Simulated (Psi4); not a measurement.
# TPSS/cc-pV(T+d)Z (density fitting, sweep point 4) run of [SiCl3]+ (SMILES Cl[Si+](Cl)Cl)

Aim: the vertical singlet–triplet gap of [SiCl3]+ at TPSS/cc-pV(T+d)Z (density fitting, sweep point 4), from 2 runs. 

The results are computed with Psi4 1.11.

1 further run of the same task is left out (set aside as unsound or not needed).

## (1) The structure to begin with

The species is [SiCl3]+ (4 atoms), meant as a singlet with charge +1. As SMILES, `Cl[Si+](Cl)Cl`. The coordinates come from a PBE0-D4/def2-TZVP relaxation.

Bond lengths: Cl1–Si2 1.947 Å, Si2–Cl3 1.947 Å, Si2–Cl4 1.947 Å. Angles: Cl1–Si2–Cl3 120.0°, Cl1–Si2–Cl4 120.0°, Cl3–Si2–Cl4 120.0°.

## (2) The energy at TPSS/cc-pV(T+d)Z (density fitting, sweep point 4)

File cl3si.py:

```python
import psi4

psi4.set_memory(1600000000)
psi4.set_num_threads(1)
psi4.set_output_file('run.log', False)

molecule = psi4.geometry("""
1 1
Cl    -1.556000    -0.622300     0.990900
Si     0.000000    -0.000100    -0.000100
Cl     1.772000    -0.669600     0.449500
Cl    -0.216000     1.292000    -1.440300
symmetry c1
""")

psi4.set_options({
    'basis': 'cc-pV(T+d)Z',
    'puream': True,
    'scf_type': 'df',
    'dft_radial_points': 99,
    'dft_spherical_points': 590,
})

result, w = psi4.energy('TPSS', molecule=molecule, return_wfn=True)
print('E =', round(result, 9))
```

Launch:

```sh
$ python cl3si.py
```

run.log:

```text
eurer,

    h
    h
    h

    -----------------------------------------------------------------------

    Memory:     1.5 GiB
    Threads:    1
                ecpint, einsums, f̶o̶r̶t̶e̶, gauxc, gcp, g̶d̶m̶a̶, geometric, g̶p̶u̶_̶d̶f̶c̶c̶,
                i̶n̶t̶e̶g̶r̶a̶t̶o̶r̶x̶x̶, i̶p̶i̶, libefp, m̶d̶i̶, m̶p̶2̶d̶, m̶r̶c̶c̶, ooo,
                o̶p̶e̶n̶f̶e̶r̶m̶i̶o̶n̶p̶s̶i̶4̶, pcmsolver, p̶s̶i̶4̶f̶o̶c̶k̶c̶i̶, p̶s̶i̶x̶a̶s̶,
                p̶y̶e̶i̶n̶s̶u̶m̶s̶, r̶e̶s̶p̶, s̶i̶m̶i̶n̶t̶, s̶n̶s̶m̶p̶2̶,
                v̶2̶r̶d̶m̶_̶c̶a̶s̶s̶c̶f̶

   => Loading Basis Set <=

    Name: CC-PV(T+D)Z
    Role: ORBITAL
    Keyword: BASIS

         ---------------------------------------------------------
                                   SCF
                              RKS Reference
                        1 Threads,   1525 MiB Core
         ---------------------------------------------------------

  ==> Geometry <==

    Molecular point group: c1
    Full point group: C1

    Geometry (in Angstrom), charge = 1, multiplicity = 1:

       Center              X                  Y                   Z               Mass
    ------------   -----------------  -----------------  -----------------  -----------------
         CL          -1.556000000000    -0.622305261697     0.990894738303    34.968852682000
         SI           0.000000000000    -0.000105261697    -0.000105261697    27.976926534650
         CL           1.772000000000    -0.669605261697     0.449494738303    34.968852682000
         CL          -0.216000000000     1.291994738303    -1.440305261697    34.968852682000

  Running in c1 symmetry.

  Rotational constants: A =      0.08479  B =      0.08479  C =      0.04239 [cm^-1]
  Rotational constants: A =   2542.00612  B =   2541.86940  C =   1270.96888 [MHz]
  Nuclear repulsion =  330.127150927455659

  Charge       = 1
  Multiplicity = 1
  Electrons    = 64
  Nalpha       = 32
  Nbeta        = 32

  ==> Algorithm <==

  SCF Algorithm Type is DF.
  DIIS enabled.
  MOM disabled.
  Fractional occupation disabled.
  Guess Type is SAD.
  Energy threshold   = 1.00e-06
  Density threshold  = 1.00e-06
  Integral threshold = 1.00e-12

  ==> Primary Basis <==

  Basis Set: CC-PV(T+D)Z
    Blend: CC-PV(T+D)Z
    Number of shells: 52
    Number of basis functions: 156
    Number of Cartesian functions: 180
    Spherical Harmonics?: true
    Max angular momentum: 3

  ==> DFT Potential <==

   => LibXC <=

    Version 7.1.2

   => Composite Functional: TPSS <=

    TPSS Meta-GGA XC Functional

    Deriv               =              1
    GGA                 =           TRUE
    Meta                =           TRUE

    Exchange Hybrid     =          FALSE
    MP2 Hybrid          =          FALSE

   => Exchange Functionals <=

    1.0000   XC_MGGA_X_TPSS

   => Correlation Functionals <=

    1.0000   XC_MGGA_C_TPSS

   => LibXC Density Thresholds  <==

    XC_MGGA_C_TPSS:  1.00E-15
    XC_MGGA_X_TPSS:  1.00E-15

   => Molecular Quadrature <=

    Radial Scheme          =       TREUTLER
    Pruning Scheme         =           NONE
    Nuclear Scheme         =       TREUTLER

    Blocking Scheme        =         OCTREE
    BS radius alpha        =              1
    Pruning alpha          =              1
    Radial Points          =             99
    Spherical Points       =            590
    Total Points           =         216835
    Total Blocks           =           1679
    Max Points             =            256
    Max Functions          =            146
    Weights Tolerance      =       1.00E-15

   => Loading Basis Set <=

    Name: (CC-PV(T+D)Z AUX)
    Role: JKFIT
    Keyword: DF_BASIS_SCF

  ==> Integral Setup <==

  DFHelper Memory: AOs need 0.092 GiB; user supplied 0.092 GiB.
  SCF_SUBTYPE=INCORE selected. In-core MEM_DF algorithm will be used.
  Using in-core AOs.

  ==> MemDFJK: Density-Fitted J/K Matrices <==

    J tasked:                   Yes
    K tasked:                    No
    wK tasked:                   No
    Memory [MiB]:                94
    Algorithm:                 Core
    Schwarz Cutoff:           1E-12
    Mask sparsity (%):       2.4244
    Fitting Condition:        1E-10

   => Auxiliary Basis Set <=

  Basis Set: (CC-PV(T+D)Z AUX)
    Blend: CC-PVTZ-JKFIT
    Number of shells: 148
    Number of basis functions: 484
    Number of Cartesian functions: 580
    Spherical Harmonics?: true
    Max angular momentum: 4

  Cached 50.0% of DFT collocation blocks in 0.899 [GiB].

  Minimum eigenvalue in the overlap matrix is 2.9368258554E-03.
  Reciprocal condition number of the overlap matrix is 6.7935903484E-04.
    Using symmetric orthogonalization.

  ==> Pre-Iterations <==

  SCF Guess: Superposition of Atomic Densities via on-the-fly atomic UHF (no occupation information).

   -------------------------
    Irrep   Nso     Nmo
   -------------------------
     A        156     156
   -------------------------
    Total     156     156
   -------------------------

  ==> Iterations <==

                           Total Energy        Delta E     RMS |[F,P]|

   @DF-RKS iter SAD: -1670.58840370710823   -1.67059e+03   0.00000e+00
   @DF-RKS iter   1: -1670.02705813513649    5.61346e-01   2.46284e-03 ADIIS/DIIS
   @DF-RKS iter   2: -1670.03740550923908   -1.03474e-02   1.96324e-03 ADIIS/DIIS
   @DF-RKS iter   3: -1670.07084969061498   -3.34442e-02   3.40026e-04 ADIIS/DIIS
   @DF-RKS iter   4: -1670.07168305625669   -8.33366e-04   2.13234e-04 ADIIS/DIIS
   @DF-RKS iter   5: -1670.07225226346782   -5.69207e-04   1.40101e-05 DIIS
   @DF-RKS iter   6: -1670.07225353472700   -1.27126e-06   1.95975e-06 DIIS
   @DF-RKS iter   7: -1670.07225358678284   -5.20558e-08   2.72132e-07 DIIS
  Energy and wave function converged.

  ==> Post-Iterations <==

   Electrons on quadrature grid:
      Ntotal   =   64.0000002154 ; deviation = 2.154e-07

    Orbital Energies [Eh]
    ---------------------

    Doubly Occupied:

       1A   -101.280034     2A   -101.280031     3A   -101.280030
       4A    -66.054183     5A     -9.505327     6A     -9.505325
       7A     -9.505324     8A     -7.283739     9A     -7.283737
      10A     -7.283736    11A     -7.278043    12A     -7.278041
      13A     -7.278039    14A     -7.276179    15A     -7.276177
      16A     -7.276175    17A     -5.464616    18A     -3.843935
      19A     -3.837653    20A     -3.837652    21A     -1.054401
      22A     -1.018568    23A     -1.018565    24A     -0.721881
      25A     -0.632367    26A     -0.632364    27A     -0.586349
      28A     -0.552798    29A     -0.552797    30A     -0.544413
      31A     -0.544411    32A     -0.520655

    Virtual:

      33A     -0.331207    34A     -0.313177    35A     -0.187794
      36A     -0.187786    37A     -0.121523    38A     -0.083122
      39A     -0.083122    40A     -0.052756    41A     -0.052754
      42A     -0.026306    43A     -0.008119    44A     -0.008115
      45A      0.008983    46A      0.090411    47A      0.100856
      48A      0.100856    49A      0.101841    50A      0.118098
      51A      0.118101    52A      0.139291    53A      0.139293
      54A      0.151250    55A      0.171225    56A      0.171229
      57A      0.176266    58A      0.288711    59A      0.291277
      60A      0.298344    61A      0.298356    62A      0.313943
      63A      0.336854    64A      0.361020    65A      0.361033
      66A      0.395096    67A      0.395106    68A      0.621341
      69A      0.621348    70A      0.649929    71A      0.649931
      72A      0.671237    73A      0.671242    74A      0.702043
      75A      0.762367    76A      0.853761    77A      0.853764
      78A      0.892123    79A      0.892130    80A      0.938308
      81A      0.960684    82A      0.960699    83A      0.964024
      84A      1.137102    85A      1.445685    86A      1.462470
      87A      1.462473    88A      1.474058    89A      1.474063
      90A      1.488253    91A      1.515796    92A      1.542984
      93A      1.581694    94A      1.581697    95A      1.593922
      96A      1.593927    97A      1.663142    98A      1.663145
      99A      1.679575   100A      1.732716   101A      1.780484
     102A      1.808466   103A      1.808467   104A      1.809293
     105A      1.809330   106A      1.809334   107A      1.816322
     108A      1.857205   109A      1.857210   110A      1.878187
     111A      1.902209   112A      1.902218   113A      1.943011
     114A      1.943028   115A      1.957837   116A      1.957845
     117A      1.970541   118A      1.970547   119A      1.997605
     120A      2.019408   121A      2.104528   122A      2.256246
     123A      2.260483   124A      2.260516   125A      2.272799
     126A      2.272812   127A      2.371489   128A      2.443927
     129A      2.443933   130A      2.825700   131A      3.005094
     132A      3.005126   133A      3.380490   134A      4.037689
     135A      4.037694   136A      4.447640   137A      4.447655
     138A      4.582281   139A      4.940455   140A      4.940478
     141A      5.247775   142A      7.683265   143A      7.698245
     144A      7.698254   145A      7.702182   146A      7.702186
     147A      7.715534   148A      7.745459   149A      7.783522
     150A      7.809369   151A      7.809373   152A      7.855716
     153A      7.855722   154A      7.893830   155A      7.893834
     156A      7.916172

    Final Occupation by Irrep:
              A
    DOCC [    32 ]
    NA   [    32 ]
    NB   [    32 ]

  @DF-RKS Final Energy: -1670.07225358678284

   => Energetics <=

    Nuclear Repulsion Energy =            330.1271509274556593
    One-Electron Energy =               -2950.0234298033324194
    Two-Electron Energy =                1055.3511733524460396
    DFT Exchange-Correlation Energy =    -105.5271480633521151
    Empirical Dispersion Energy =           0.0000000000000000
    VV10 Nonlocal Energy =                  0.0000000000000000
    Total Energy =                      -1670.0722535867828356

Computation Completed

Properties will be evaluated at   0.000000,   0.000000,   0.000000 [a0]

Properties computed using the SCF density matrix

 Multipole Moments:

 ------------------------------------------------------------------------------------
     Multipole            Electronic (a.u.)      Nuclear  (a.u.)        Total (a.u.)
 ------------------------------------------------------------------------------------

 L = 1.  Multiply by 2.5417464519 to convert [e a0] to [Debye]
 Dipole X            :          0.0000188            0.0000000            0.0000188
 Dipole Y            :         -0.0000655           -0.0000794           -0.0001449
 Dipole Z            :         -0.0000833           -0.0000794           -0.0001627
 Magnitude           :                                                    0.0002187

 ------------------------------------------------------------------------------------

	total time  =         56 seconds =       0.93 minutes
```

The script printed:

```text
E = -1670.072253587
```

Run time: 60 s. Hardware: 1 thread of AMD EPYC 7R43 (Zen 3), shared host; peak memory 1.3 GiB.

(Continued in part 2 of 2.)
